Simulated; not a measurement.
**Dipole-allowed lines with 68 electrons: Pa²³⁺**

Aim: excitation energies and oscillator strengths as poles of the dipole polarisability below minus the highest eigenvalue. Time-dependent linear response with the Hartree and adiabatic LDA kernel follows each ground state; no spin-orbit coupling. Its values go to the run's result record, not to the log.

Method: scalar-relativistic Kohn-Sham, LDA (Slater exchange, Perdew-Wang correlation), spin-polarised, spherical densities, finite nucleus. Code: a radial shooting solver on a logarithmic mesh, Libxc functionals.

2 further runs of the same task are left out: 2 set aside as unsound or not needed.

### Step 1. Starting point

```
species : Pa²³⁺ ([Xe] 4f14)
```

In the logs a row gives level, spin channel, occupation and eigenvalue; Etot, Ekin, Encl (electron-nucleus), Eh (Hartree) and Exc are energies, all in hartree; err is the last residual, it the number of iterations.

### Step 2. Pa²³⁺, [Xe] 4f14

Input:

```text
Z 91
configuration [Xe] 4f14 6s0 5d0 6p0 5f0
relativity scalar-relativistic
functional lda,pw
spin polarised
nucleus finite rms 5.6995 fm
c 137.035999084
response adiabatic LDA kernel, real frequencies
```

Started as:

```console
> python run_ks.py task.json out
```

All runs below come from this command, one after another.

Standard output:

```text
1s      1   1.0000       -4165.87852370
2s      1   1.0000        -792.32967933
2p      1   3.0000        -664.82574592
3s      1   1.0000        -214.05729412
3p      1   3.0000        -178.52660257
3d      1   5.0000        -147.08546392
4s      1   1.0000         -68.46220629
4p      1   3.0000         -56.77503124
4d      1   5.0000         -44.82401006
4f      1   7.0000         -32.10933799
5s      1   1.0000         -28.87453697
5p      1   3.0000         -24.88058437
6s      1   0.0000         -15.94804994
5d      1   0.0000         -20.47553464
6p      1   0.0000         -14.19569371
5f      1   0.0000         -15.93650467
1s      2   1.0000       -4165.87852370
2s      2   1.0000        -792.32967933
2p      2   3.0000        -664.82574592
3s      2   1.0000        -214.05729412
3p      2   3.0000        -178.52660257
3d      2   5.0000        -147.08546392
4s      2   1.0000         -68.46220629
4p      2   3.0000         -56.77503124
4d      2   5.0000         -44.82401006
4f      2   7.0000         -32.10933799
5s      2   1.0000         -28.87453697
5p      2   3.0000         -24.88058437
6s      2   0.0000         -15.94804994
5d      2   0.0000         -20.47553464
6p      2   0.0000         -14.19569371
5f      2   0.0000         -15.93650467
Etot -26980.61910521631
Ekin 31572.580716869805
Encl -66788.80724592239
Eh 8663.245807685787
Exc -427.6383838495127
err 1.412267264861092e-08
it 14
```

5p is the highest filled level (-677.04 eV). Lines from the response step: 140.07 eV (5p-5d), f = 5.32; 243.86 eV (5p-6s), f = 1.16; 321.82 eV (unassigned), f = 0.947; 346.13 eV (5p-6d), f = 0.339; 401.19 eV (unassigned), f = 0.305; 455.84 eV (5p-7d), f = 0.129.

Sizes of the orbitals, from the radial functions (bohr):

```csv
level,occupation,energy (eV),<r>,outermost maximum (interpolated),90 % within,nodes
4d,10,-1219.7,0.3606,0.332,0.533,1
4f,14,-873.74,0.3544,0.288,0.547,0
5s,2,-785.72,0.6477,0.630,0.905,4
5p,6,-677.04,0.7073,0.688,0.992,3
5d,0,-557.17,0.7745,0.750,1.10,2
6s,0,-433.97,1.115,1.14,1.54,5
5f,0,-433.65,0.8611,0.826,1.24,1
6p,0,-386.28,1.209,1.24,1.67,4
```

Radial density 4πr²ρ:

```
r (bohr)  4πr²ρ (e/bohr)
0.000718           13.28
 0.00107           22.72
 0.00160           37.57
 0.00238           59.13
 0.00356           86.58
 0.00530           114.2
 0.00791           130.2
  0.0118           125.5
  0.0176           115.3
  0.0261           136.1
  0.0389           175.4
  0.0580           157.7
  0.0865           144.4
   0.129           168.5
   0.193           108.1
   0.287           119.1
   0.429           72.59
   0.639           27.76
   0.954           6.749
    1.41          0.1872
```

### Step 3. All runs together

```csv
species,−ε(HOMO) (eV),lowest orbital gap (eV),first line (eV),f,strongest line (eV),its f,static α (bohr³),measured (eV)
Pa²³⁺,677.04,5p-5d 119.87,140.07,5.32,140.07,5.32,0.2569,-
```

In Pa²³⁺ the response moves the first line 20.206 eV above the bare orbital gap, and the lines found carry 90 % of the static polarisability. Very weak lines can be missed, and lines above minus the highest eigenvalue dissolve into this model's continuum.

Cost: 3 timed runs behind this took 18 to 24 s of wall time each, on one thread (processor not recorded).
